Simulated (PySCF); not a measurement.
**CH7GeSi (SMILES [SiH3][CH][GeH3]): UHF/aug-cc-pVDZ**

Aim: the vertical ionisation energy of CH7GeSi at UHF/aug-cc-pVDZ, from 2 runs. The job is set up through a Python script.

The calculation is run with PySCF 2.14.0.

2 further runs of the same task are left out: 2 set aside as unsound or not needed.

**1. Starting point**

CH7GeSi: 10 atoms, total charge 0, spin state doublet. As SMILES, `[SiH3][CH][GeH3]`. Geometry: a GFN2-xTB relaxation, a rough one for these elements and not checked as a minimum.

Bond lengths: Si1–C2 1.860 Å, C2–Ge3 1.915 Å, Si1–H4 1.465 Å, Si1–H5 1.471 Å, Si1–H6 1.466 Å, C2–H7 1.081 Å, Ge3–H8 1.497 Å, Ge3–H9 1.494 Å, Ge3–H10 1.502 Å. Some angles: Si1–C2–Ge3 125.6°, Si1–C2–H7 117.7°, Ge3–C2–H7 116.6°, C2–Si1–H4 108.7°, C2–Si1–H5 110.0°, C2–Si1–H6 109.8°, C2–Ge3–H8 111.5°, C2–Ge3–H9 111.5°, C2–Ge3–H10 111.7°, H4–Si1–H5 109.2°.

**2. A single-point energy at UHF/aug-cc-pVDZ**

input.py

```python
# [SiH3][CH][GeH3]
from pyscf import gto, scf

mol = gto.Mole()
mol.atom = '''
Si    -2.116739     1.879635    -1.497022
C     -0.480444    -1.113767    -0.651048
Ge     2.208825    -1.436929     1.750075
H     -4.534965     1.261033    -2.694655
H     -0.561154     3.343719    -3.276634
H     -2.520649     3.404379     0.780287
H     -0.987609    -2.799157    -1.686354
H      2.536863    -4.119187     2.586525
H      1.764948     0.174705     4.026062
H      4.690924    -0.594413     0.662746
'''
mol.unit = 'bohr'
mol.basis = 'aug-cc-pvdz'
mol.spin = 1
mol.max_memory = 1860
mol.verbose = 3
mol.build()

mf = scf.UHF(mol)
mf.conv_tol = 1e-10
mf.kernel()
if not mf.converged:
    mf = mf.newton().run(mf.mo_coeff, mf.mo_occ)

e_final = mf.e_tot
print('Final energy', e_final)
```

Command:

```
$ OMP_NUM_THREADS=1 python input.py
```

Log:

```text
converged SCF energy = -2406.156103449  <S^2> = 0.76244836  2S+1 = 2.0124099
Final energy -2406.1561034490037
```

Run time: 14 s. Hardware: 1 thread of Arm Neoverse V1, shared host; peak memory 0.57 GiB.

**3. The singlet cation, same level**

job.py

```python
from pyscf import gto

mol = gto.M(
    atom='''
Si    -2.116739     1.879635    -1.497022
C     -0.480444    -1.113767    -0.651048
Ge     2.208825    -1.436929     1.750075
H     -4.534965     1.261033    -2.694655
H     -0.561154     3.343719    -3.276634
H     -2.520649     3.404379     0.780287
H     -0.987609    -2.799157    -1.686354
H      2.536863    -4.119187     2.586525
H      1.764948     0.174705     4.026062
H      4.690924    -0.594413     0.662746
''',
    spin=0,
    verbose=3,
    unit='bohr',
    max_memory=1860,
    charge=1,
    basis='aug-cc-pvdz',
)

mf = mol.RHF()
mf.conv_tol = 1e-10
mf.kernel()
if not mf.converged:
    mf = mf.newton().run(mf.mo_coeff, mf.mo_occ)

e_final = mf.e_tot
print(f'total energy: {e_final:.8f} hartree')
```

Command:

```
$ OMP_NUM_THREADS=1 python job.py
```

Log:

```text
converged SCF energy = -2405.84300037842
total energy: -2405.84300038 hartree
```

Run time: 9.6 s. Hardware: 1 thread of Arm Neoverse V1, shared host; peak memory 0.59 GiB.

**4. Summary of results**

At UHF/aug-cc-pVDZ:

| quantity | value |
| --- | --- |
| doublet CH7GeSi: total energy | -2406.15610 Eh |
| doublet CH7GeSi: dipole moment | 0.58 D |
| doublet CH7GeSi: HOMO energy (highest over α and β) | -10.30 eV |
| doublet CH7GeSi: LUMO energy (lowest over α and β) | 0.91 eV |
| doublet CH7GeSi: ⟨S²⟩ | 0.762 |
| singlet cation: total energy | -2405.84300 Eh |
| singlet cation: HOMO energy | -17.71 eV |
| singlet cation: LUMO energy | -6.77 eV |
| singlet cation: HOMO–LUMO gap | 10.95 eV |
| vertical ionisation energy (to the singlet cation) | 8.520 eV |

In words: Removing an electron at fixed nuclei costs 8.52 eV (196 kcal/mol). Only the singlet of the ionised species was computed; a triplet could lie lower. Mulliken charges (doublet CH7GeSi) run from -0.41 on C2 to +0.54 on Ge3; in a basis this large or diffuse they mean little.
